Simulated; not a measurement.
**The pair ClH···CH₆OSi: a pair, distance and turn**

How does the energy of the pair ClH···CH₆OSi change over two coordinates at once? A grid of runs gives the map.

The runs use an electronic-structure code; RKS PBE-D4/def2-SVPD.

### Step 1. Where the work starts

11 atoms, charge 0, spin multiplicity 1.

Atoms are counted from 1 here; the program's logs count them from 0.

Bond lengths: Cl1–H2 1.301 Å, C3–O4 1.421 Å, C3–H6 1.112 Å, C3–H7 1.107 Å, C3–H8 1.112 Å, O4–Si5 1.690 Å, Si5–H9 1.497 Å, Si5–H10 1.506 Å, Si5–H11 1.508 Å. Angles: O4–C3–H6 111.8°, O4–C3–H7 108.0°, O4–C3–H8 111.7°, H6–C3–H7 108.5°, H6–C3–H8 108.2°, H7–C3–H8 108.5°, C3–O4–Si5 122.4°, O4–Si5–H9 105.4°, O4–Si5–H10 110.9°, O4–Si5–H11 110.7°, H9–Si5–H10 110.9°, H9–Si5–H11 110.5°, H10–Si5–H11 108.5°.

Coordinates:

```mol
CH7ClOSi
  3D, bonds by distance, orders not assigned

 11  9  0  0  0  0  0  0  0  0999 V2000
    0.5326    0.6909   -2.6847 Cl  0  0
    0.0663    1.5523   -3.5413 H   0  0
   -1.4376   -0.1400    0.5366 C   0  0
   -0.3699   -0.5380    1.3850 O   0  0
    1.2514   -0.3908    0.9307 Si  0  0
   -1.3693    0.9363    0.2644 H   0  0
   -2.3870   -0.3060    1.0806 H   0  0
   -1.4597   -0.7347   -0.4027 H   0  0
    2.0384   -0.9367    2.0807 H   0  0
    1.6074    1.0495    0.6730 H   0  0
    1.5274   -1.1829   -0.3224 H   0  0
  1  2  8  0
  3  4  8  0
  3  6  8  0
  3  7  8  0
  3  8  8  0
  4  5  8  0
  5  9  8  0
  5 10  8  0
  5 11  8  0
M  END
```

This geometry comes from a loose relaxation at PBE in a small basis, which is not shown.

### Step 2. The minimum at this level

The input, input.yaml:

```yaml
crystal:
  periodic: [false, false, false]
  atoms:
    - { symbol: Cl, position_ang: [0.532596, 0.690869, -2.684693] }
    - { symbol: H, position_ang: [0.06626, 1.55228, -3.541304] }
    - { symbol: C, position_ang: [-1.437633, -0.13998, 0.536592] }
    - { symbol: O, position_ang: [-0.369901, -0.537959, 1.384984] }
    - { symbol: Si, position_ang: [1.251351, -0.390849, 0.930698] }
    - { symbol: H, position_ang: [-1.369287, 0.936292, 0.264392] }
    - { symbol: H, position_ang: [-2.386998, -0.305953, 1.080606] }
    - { symbol: H, position_ang: [-1.459735, -0.734706, -0.402723] }
    - { symbol: H, position_ang: [2.038439, -0.936676, 2.080722] }
    - { symbol: H, position_ang: [1.607363, 1.049545, 0.673028] }
    - { symbol: H, position_ang: [1.527444, -1.182863, -0.3224] }
basis:
  gaussian: { orbitals: def2-SVPD }
hamiltonian:
  xc: pbe
  dispersion: d4
output:
  forces: true
relax:
  f_tol: 0.003
  max_steps: 120
```

Started as:

```sh
> dft run input.yaml --threads 1 --pin off --max-ram 2560MiB --backend cpu --events-out ev --progress --plain --runs-dir out
```

What it wrote, shortened:

```text
Warning: RAYON_NUM_THREADS=1 ignored (pool sized by the plan → 1); use --threads N
[...]
Functional definition: PBE
[...]
1306 factors; their error is unknown
[...]
mean field -23577.33402265 eV, -866.4510440414 hartree, gradient 3.6e-5 eV, S^2 0.000000; 0 other end points of the search recorded, 0 dependent functions left out
[...]
reference -23577.33408001 eV, -866.4510461492 hartree; 26, 26 occupied and 124, 124 virtual orbitals, 1306 factors
relax step   1: F+E_penalty+E_count = -23577.51559923 eV  Δ(F+E_penalty+E_count) = +0.000e0 eV  max|allowed force component| = 2.845e-2 eV/Å  Δτ_max = 0.0000 Å  (28 SCF iters, accepted)
[...]
relax step   6: F+E_penalty+E_count = -23577.51567640 eV  Δ(F+E_penalty+E_count) = -1.602e-5 eV  max|allowed force component| = 6.552e-3 eV/Å  Δτ_max = 0.0135 Å  (31 SCF iters, accepted)
[...]
relax step   7: F+E_penalty+E_count = -23577.51568205 eV  Δ(F+E_penalty+E_count) = -5.650e-6 eV  max|allowed force component| = 2.908e-3 eV/Å  Δτ_max = 0.0082 Å  (32 SCF iters, accepted)
1306 factors; their error is unknown
[...]
mean field -23577.33424647 eV, -866.4510522667 hartree, gradient 1.2e-5 eV, S^2 0.000000; 1 other end points of the search recorded, 0 dependent functions left out
[...]
reference -23577.33430382 eV, -866.4510543741 hartree; 26, 26 occupied and 124, 124 virtual orbitals, 1306 factors
Total energy: -23577.51573939 eV, -866.4577220086 hartree
Atom 0 at     0.541429     0.688766    -2.686799 Å, force     0.001544    -0.002384     0.002221 eV/Å
Atom 1 at     0.071940     1.530311    -3.559021 Å, force    -0.001525     0.002482    -0.002502 eV/Å
Atom 2 at    -1.439211    -0.138716     0.541374 Å, force    -0.000801     0.001237    -0.001891 eV/Å
Atom 3 at    -0.370358    -0.551110     1.381197 Å, force    -0.001654    -0.001347     0.000598 eV/Å
Atom 4 at     1.249967    -0.389275     0.930084 Å, force     0.002908     0.001082    -0.000971 eV/Å
Atom 5 at    -1.367917     0.940616     0.282114 Å, force     0.000122    -0.001026     0.000310 eV/Å
Atom 6 at    -2.387494    -0.307745     1.086254 Å, force     0.000313    -0.000023     0.000155 eV/Å
Atom 7 at    -1.466504    -0.721840    -0.405001 Å, force    -0.000000     0.000451     0.001303 eV/Å
Atom 8 at     2.040126    -0.948253     2.071556 Å, force    -0.000411     0.000173    -0.000188 eV/Å
Atom 9 at     1.597020     1.056936     0.693301 Å, force    -0.000258    -0.001334    -0.000128 eV/Å
Atom 10 at     1.530903    -1.159690    -0.335156 Å, force    -0.000238     0.000689     0.001092 eV/Å
Dipole moment:    -0.142641     0.250621    -0.361605 e Å
```

Wall time 43 s (1 thread of Arm Neoverse V1, shared host); peak memory 0.18 GiB.

Relaxation path:

```csv
step,energy from step 1 (eV),largest force component (eV/Å)
1,0.0000,0.0284
2,0.0000,0.0144
3,0.0000,0.0086
4,-0.0001,0.0018
5,-0.0001,0.0053
6,-0.0001,0.0066
7,-0.0001,0.0029
```

Bonds that changed most:

```csv
bond,before (Å),after (Å),change (Å)
Cl1–H2,1.301,1.300,-0.001
O4–Si5,1.690,1.690,-0.000
Si5–H11,1.508,1.508,-0.000
C3–O4,1.421,1.420,-0.000
Si5–H9,1.497,1.497,-0.000
C3–H6,1.112,1.112,+0.000
Si5–H10,1.506,1.506,+0.000
C3–H8,1.112,1.112,-0.000
```

### Step 3. Reference: CH₆OSi by itself

The input, input.yaml:

```yaml
crystal:
  periodic: [false, false, false]
  atoms:
    - { symbol: C, position_ang: [-1.439211, -0.138716, 0.541374] }
    - { symbol: O, position_ang: [-0.370358, -0.55111, 1.381197] }
    - { symbol: Si, position_ang: [1.249967, -0.389275, 0.930084] }
    - { symbol: H, position_ang: [-1.367917, 0.940616, 0.282114] }
    - { symbol: H, position_ang: [-2.387494, -0.307745, 1.086254] }
    - { symbol: H, position_ang: [-1.466504, -0.72184, -0.405001] }
    - { symbol: H, position_ang: [2.040126, -0.948253, 2.071556] }
    - { symbol: H, position_ang: [1.59702, 1.056936, 0.693301] }
    - { symbol: H, position_ang: [1.530903, -1.15969, -0.335156] }
basis:
  gaussian: { orbitals: def2-SVPD }
hamiltonian:
  xc: pbe
  dispersion: d4
output:
  forces: true
```

Started as:

```sh
> dft run input.yaml --threads 1 --pin off --max-ram 2560MiB --backend cpu --events-out ev --progress --plain --runs-dir out
```

What it wrote, shortened:

```text
Warning: RAYON_NUM_THREADS=1 ignored (pool sized by the plan → 1); use --threads N
[...]
[... 1 set-up line as earlier in the session ...]
[...]
966 factors; their error is unknown
[...]
mean field -11047.15564640 eV, -405.9754819741 hartree, gradient 3.5e-5 eV, S^2 0.000000; 0 other end points of the search recorded, 0 dependent functions left out
[...]
reference -11047.15568881 eV, -405.9754835327 hartree; 17, 17 occupied and 98, 98 virtual orbitals, 966 factors
Total energy: -11047.28513563 eV, -405.9802406157 hartree
Atom 0 at    -1.439211    -0.138716     0.541374 Å, force     0.039138    -0.005411     0.018528 eV/Å
Atom 1 at    -0.370358    -0.551110     1.381197 Å, force    -0.029965     0.008825    -0.001843 eV/Å
Atom 2 at     1.249967    -0.389275     0.930084 Å, force     0.024687    -0.050138     0.000257 eV/Å
Atom 3 at    -1.367917     0.940616     0.282114 Å, force    -0.007546     0.020383     0.013384 eV/Å
Atom 4 at    -2.387494    -0.307745     1.086254 Å, force    -0.004549     0.007309    -0.013499 eV/Å
Atom 5 at    -1.466504    -0.721840    -0.405001 Å, force    -0.002914    -0.023396    -0.010830 eV/Å
Atom 6 at     2.040126    -0.948253     2.071556 Å, force    -0.001373     0.013787    -0.004081 eV/Å
Atom 7 at     1.597020     1.056936     0.693301 Å, force    -0.007151     0.012071    -0.005337 eV/Å
Atom 8 at     1.530903    -1.159690    -0.335156 Å, force    -0.010327     0.016570     0.003421 eV/Å
Dipole moment:    -0.064277     0.088551    -0.184880 e Å
```

Run time: 2.9 s. Hardware: 1 thread of Arm Neoverse V1, shared host; peak memory 0.12 GiB.

### Step 4. Reference: HCl by itself

The input, input.yaml:

```yaml
crystal:
  periodic: [false, false, false]
  atoms:
    - { symbol: Cl, position_ang: [0.541429, 0.688766, -2.686799] }
    - { symbol: H, position_ang: [0.07194, 1.530311, -3.559021] }
basis:
  gaussian: { orbitals: def2-SVPD }
hamiltonian:
  xc: pbe
  dispersion: d4
output:
  forces: true
```

Started as:

```sh
> dft run input.yaml --threads 1 --pin off --max-ram 2560MiB --backend cpu --events-out ev --progress --plain --runs-dir out
```

What it wrote, shortened:

```text
Warning: RAYON_NUM_THREADS=1 ignored (pool sized by the plan → 1); use --threads N
[...]
[... 1 set-up line as earlier in the session ...]
[...]
340 factors; their error is unknown
[...]
mean field -12530.14351292 eV, -460.4742808635 hartree, gradient 2.9e-5 eV, S^2 0.000000; 0 other end points of the search recorded, 0 dependent functions left out
[...]
reference -12530.14354889 eV, -460.4742821852 hartree; 9, 9 occupied and 26, 26 virtual orbitals, 340 factors
Total energy: -12530.14922988 eV, -460.4744909581 hartree
Atom 0 at     0.541429     0.688766    -2.686799 Å, force    -0.006960     0.012475    -0.012930 eV/Å
Atom 1 at     0.071940     1.530311    -3.559021 Å, force     0.006960    -0.012475     0.012930 eV/Å
Dipole moment:    -0.085148     0.152626    -0.158190 e Å
```

It took 0.29 s on 1 thread of Arm Neoverse V1, shared host; peak memory 0.068 GiB.

### Step 5. Plan of the scan

- distance Si5···Cl1: 9 values from 3.226 to 4.626 Å
- turn of Cl1, H2 about its own atom Cl1: 8 values from −180 to 135 °, periodic

Nothing else is relaxed (both partners rigid). Energies count from the two partners far apart, frozen as in the relaxed pair, each in its own basis (no counterpoise correction). Points are written as (first, second).

Of the runs on the grid, 3 are shown in the steps below; the others differ only in the two coordinates.

### Step 6. The run at (3.951 Å, 135°)

The input, input.yaml:

```yaml
crystal:
  periodic: [false, false, false]
  atoms:
    - { symbol: Cl, position_ang: [0.520958, 0.719911, -2.791294] }
    - { symbol: H, position_ang: [1.658, 1.072328, -2.269445] }
    - { symbol: C, position_ang: [-1.439211, -0.138716, 0.541374] }
    - { symbol: O, position_ang: [-0.370358, -0.55111, 1.381197] }
    - { symbol: Si, position_ang: [1.249967, -0.389275, 0.930084] }
    - { symbol: H, position_ang: [-1.367917, 0.940616, 0.282114] }
    - { symbol: H, position_ang: [-2.387494, -0.307745, 1.086254] }
    - { symbol: H, position_ang: [-1.466504, -0.72184, -0.405001] }
    - { symbol: H, position_ang: [2.040126, -0.948253, 2.071556] }
    - { symbol: H, position_ang: [1.59702, 1.056936, 0.693301] }
    - { symbol: H, position_ang: [1.530903, -1.15969, -0.335156] }
basis:
  gaussian: { orbitals: def2-SVPD }
hamiltonian:
  xc: pbe
  dispersion: d4
output:
  forces: true
```

Started as:

```sh
> dft run input.yaml --threads 1 --pin off --max-ram 2560MiB --backend cpu --events-out ev --progress --plain --runs-dir out
```

What it wrote, shortened:

```text
Warning: RAYON_NUM_THREADS=1 ignored (pool sized by the plan → 1); use --threads N
[...]
[... 1 set-up line as earlier in the session ...]
[...]
1306 factors; their error is unknown
[...]
mean field -23577.33156300 eV, -866.4509536510 hartree, gradient 3.4e-5 eV, S^2 0.000000; 0 other end points of the search recorded, 0 dependent functions left out
[...]
reference -23577.33161867 eV, -866.4509556967 hartree; 26, 26 occupied and 124, 124 virtual orbitals, 1306 factors
Total energy: -23577.51420157 eV, -866.4576654947 hartree
Atom 0 at     0.520958     0.719911    -2.791294 Å, force    -0.004468     0.031478    -0.014823 eV/Å
Atom 1 at     1.658000     1.072328    -2.269445 Å, force    -0.018410    -0.012193     0.011728 eV/Å
Atom 2 at    -1.439211    -0.138716     0.541374 Å, force    -0.029580     0.008112    -0.033017 eV/Å
Atom 3 at    -0.370358    -0.551110     1.381197 Å, force     0.062811     0.022728     0.001906 eV/Å
Atom 4 at     1.249967    -0.389275     0.930084 Å, force    -0.069061    -0.145175    -0.000510 eV/Å
Atom 5 at    -1.367917     0.940616     0.282114 Å, force    -0.002584    -0.003554     0.001150 eV/Å
Atom 6 at    -2.387494    -0.307745     1.086254 Å, force     0.004550     0.002666     0.002754 eV/Å
Atom 7 at    -1.466504    -0.721840    -0.405001 Å, force     0.006010     0.003177     0.008055 eV/Å
Atom 8 at     2.040126    -0.948253     2.071556 Å, force     0.004404     0.030645     0.007984 eV/Å
Atom 9 at     1.597020     1.056936     0.693301 Å, force     0.018772     0.043465    -0.021120 eV/Å
Atom 10 at     1.530903    -1.159690    -0.335156 Å, force     0.027555     0.018651     0.035892 eV/Å
Dipole moment:     0.123993     0.139282    -0.103585 e Å
```

Run time: 5.4 s. Hardware: 1 thread of Arm Neoverse V1, shared host; peak memory 0.17 GiB.

On the map this point reads −1.84 kcal/mol.

### Step 7. The run at (4.162 Å, −180°)

Edit input.yaml of step 6 so:

```diff
@@ -3,4 +3,4 @@
   atoms:
-    - { symbol: Cl, position_ang: [0.520958, 0.719911, -2.791294] }
-    - { symbol: H, position_ang: [1.658, 1.072328, -2.269445] }
+    - { symbol: Cl, position_ang: [0.482026, 0.779146, -2.990031] }
+    - { symbol: H, position_ang: [1.008991, 0.978702, -1.818761] }
     - { symbol: C, position_ang: [-1.439211, -0.138716, 0.541374] }
```

Started as:

```sh
> dft run input.yaml --threads 1 --pin off --max-ram 2560MiB --backend cpu --events-out ev --progress --plain --runs-dir out
```

What it wrote, shortened:

```text
Warning: RAYON_NUM_THREADS=1 ignored (pool sized by the plan → 1); use --threads N
[...]
[... 1 set-up line as earlier in the session ...]
[...]
1306 factors; their error is unknown
[...]
mean field -23577.34558068 eV, -866.4514687911 hartree, gradient 1.6e-5 eV, S^2 0.000000; 0 other end points of the search recorded, 0 dependent functions left out
[...]
reference -23577.34563553 eV, -866.4514708067 hartree; 26, 26 occupied and 124, 124 virtual orbitals, 1306 factors
Total energy: -23577.52526901 eV, -866.4580722155 hartree
Atom 0 at     0.482026     0.779146    -2.990031 Å, force    -0.026582     0.012508    -0.013774 eV/Å
Atom 1 at     1.008991     0.978702    -1.818761 Å, force     0.032565    -0.003863     0.041255 eV/Å
Atom 2 at    -1.439211    -0.138716     0.541374 Å, force    -0.025752    -0.014379    -0.052382 eV/Å
Atom 3 at    -0.370358    -0.551110     1.381197 Å, force     0.110857     0.038429    -0.000544 eV/Å
Atom 4 at     1.249967    -0.389275     0.930084 Å, force    -0.104648    -0.244482     0.111049 eV/Å
Atom 5 at    -1.367917     0.940616     0.282114 Å, force    -0.012868     0.016066     0.012165 eV/Å
Atom 6 at    -2.387494    -0.307745     1.086254 Å, force     0.008828     0.014961    -0.008026 eV/Å
Atom 7 at    -1.466504    -0.721840    -0.405001 Å, force     0.002510    -0.001152     0.003659 eV/Å
Atom 8 at     2.040126    -0.948253     2.071556 Å, force     0.012054     0.051919    -0.020718 eV/Å
Atom 9 at     1.597020     1.056936     0.693301 Å, force    -0.002287     0.087668    -0.065984 eV/Å
Atom 10 at     1.530903    -1.159690    -0.335156 Å, force     0.005324     0.042327    -0.006700 eV/Å
Dipole moment:     0.021482     0.080811     0.067839 e Å
```

Wall time 5.2 s (1 thread of Arm Neoverse V1, shared host); peak memory 0.17 GiB.

On the map this point reads −2.10 kcal/mol.

### Step 8. The run at (3.302 Å, −45°)

Edit input.yaml of step 7 so:

```diff
@@ -3,4 +3,4 @@
   atoms:
-    - { symbol: Cl, position_ang: [0.482026, 0.779146, -2.990031] }
-    - { symbol: H, position_ang: [1.008991, 0.978702, -1.818761] }
+    - { symbol: Cl, position_ang: [0.640707, 0.537714, -2.180012] }
+    - { symbol: H, position_ang: [-0.438859, 1.226398, -2.402813] }
     - { symbol: C, position_ang: [-1.439211, -0.138716, 0.541374] }
```

Started as:

```sh
> dft run input.yaml --threads 1 --pin off --max-ram 2560MiB --backend cpu --events-out ev --progress --plain --runs-dir out
```

What it wrote, shortened:

```text
Warning: RAYON_NUM_THREADS=1 ignored (pool sized by the plan → 1); use --threads N
[...]
[... 1 set-up line as earlier in the session ...]
[...]
1306 factors; their error is unknown
[...]
mean field -23577.19967509 eV, -866.4461068598 hartree, gradient 2.2e-5 eV, S^2 0.000000; 0 other end points of the search recorded, 0 dependent functions left out
[...]
reference -23577.19972896 eV, -866.4461088392 hartree; 26, 26 occupied and 124, 124 virtual orbitals, 1306 factors
Total energy: -23577.40485401 eV, -866.4536470458 hartree
Atom 0 at     0.640707     0.537714    -2.180012 Å, force    -0.134233     0.145327    -0.302398 eV/Å
Atom 1 at    -0.438859     1.226398    -2.402813 Å, force     0.018081     0.042226    -0.075266 eV/Å
Atom 2 at    -1.439211    -0.138716     0.541374 Å, force    -0.016164    -0.073998     0.057011 eV/Å
Atom 3 at    -0.370358    -0.551110     1.381197 Å, force    -0.108119     0.038662    -0.067053 eV/Å
Atom 4 at     1.249967    -0.389275     0.930084 Å, force     0.172517    -0.065840    -0.006762 eV/Å
Atom 5 at    -1.367917     0.940616     0.282114 Å, force    -0.007717     0.021704     0.031110 eV/Å
Atom 6 at    -2.387494    -0.307745     1.086254 Å, force     0.002620     0.010128     0.008971 eV/Å
Atom 7 at    -1.466504    -0.721840    -0.405001 Å, force    -0.011414    -0.009460     0.034809 eV/Å
Atom 8 at     2.040126    -0.948253     2.071556 Å, force    -0.027570    -0.001200     0.051290 eV/Å
Atom 9 at     1.597020     1.056936     0.693301 Å, force     0.015706    -0.022070     0.066439 eV/Å
Atom 10 at     1.530903    -1.159690    -0.335156 Å, force     0.096293    -0.085478     0.201849 eV/Å
Dipole moment:    -0.250275     0.218272    -0.268628 e Å
```

It took 5.5 s on 1 thread of Arm Neoverse V1, shared host; peak memory 0.18 GiB.

On the map this point reads 0.68 kcal/mol.

### Step 9. Energy over the grid

72 points were computed. Energies in kcal/mol, from the two partners far apart, frozen as in the relaxed pair, each in its own basis (no counterpoise correction):

| turn of Cl1, H2 about its own atom Cl1 (°) ↓, distance Si5···Cl1 (Å) → | 3.226 | 3.302 | 3.427 | 3.580 | 3.756 | 3.951 | 4.162 | 4.387 | 4.626 |
| --- | --- | --- | --- | --- | --- | --- | --- | --- | --- |
| 135 | 2.43 | 1.29 | −0.07 | −1.07 | −1.64 | −1.84 | −1.79 | −1.60 | −1.34 |
| 90 | 2.30 | 1.27 | 0.07 | −0.82 | −1.34 | −1.55 | −1.53 | −1.38 | −1.17 |
| 45 | 1.48 | 0.59 | −0.44 | −1.17 | −1.55 | −1.64 | −1.55 | −1.35 | −1.11 |
| 0 | 0.24 | −0.41 | −1.15 | −1.64 | −1.86 | −1.85 | −1.70 | −1.46 | −1.20 |
| −45 | 1.54 | 0.68 | −0.32 | −1.05 | −1.46 | −1.59 | −1.53 | −1.36 | −1.14 |
| −90 | 3.33 | 2.13 | 0.71 | −0.37 | −1.03 | −1.32 | −1.34 | −1.20 | −0.98 |
| −135 | 5.90 | 4.20 | 2.11 | 0.42 | −0.70 | −1.29 | −1.47 | −1.39 | −1.17 |
| −180 | 4.35 | 2.66 | 0.67 | −0.82 | −1.70 | −2.08 | −2.10 | −1.88 | −1.55 |

On the same grid, dipole moment (D):

```tsv
turn of Cl1, H2 about its own atom Cl1 (°) ↓, distance Si5···Cl1 (Å) →	3.226	3.302	3.427	3.580	3.756	3.951	4.162	4.387	4.626
135	1.05	1.04	1.03	1.02	1.02	1.02	1.03	1.04	1.04
90	1.93	1.90	1.87	1.84	1.81	1.79	1.77	1.75	1.74
45	2.26	2.24	2.21	2.19	2.16	2.14	2.13	2.12	2.10
0	2.25	2.24	2.24	2.23	2.22	2.22	2.21	2.21	2.20
−45	2.07	2.05	2.03	2.01	2.00	1.99	1.98	1.98	1.97
−90	1.39	1.37	1.34	1.33	1.32	1.33	1.34	1.35	1.37
−135	0.71	0.72	0.72	0.73	0.74	0.75	0.77	0.78	0.79
−180	0.61	0.59	0.57	0.55	0.53	0.52	0.52	0.52	0.53
```

### Step 10. Results

| quantity | value |
| --- | --- |
| lowest point | (4.162 Å, −180°), −2.10 kcal/mol |
| highest computed point | (3.226 Å, −135°), 7.99 kcal/mol above the lowest |
| dipole moment (D) | 0.52 at (4.162 Å, −180°) to 2.26 at (3.226 Å, 45°); 0.52 at the lowest point |
| time for the whole task | 12 min on 1 thread, shared host |

What this shows: The lowest computed point is at (4.162 Å, −180°), −2.10 kcal/mol from the two partners far apart, frozen as in the relaxed pair, each in its own basis (no counterpoise correction). The grid is coarse, so the true minimum lies between grid points and may sit elsewhere than the lowest one. The highest computed point, (3.226 Å, −135°), lies 7.99 kcal/mol above the lowest. Without a counterpoise correction the wells come out somewhat too deep.
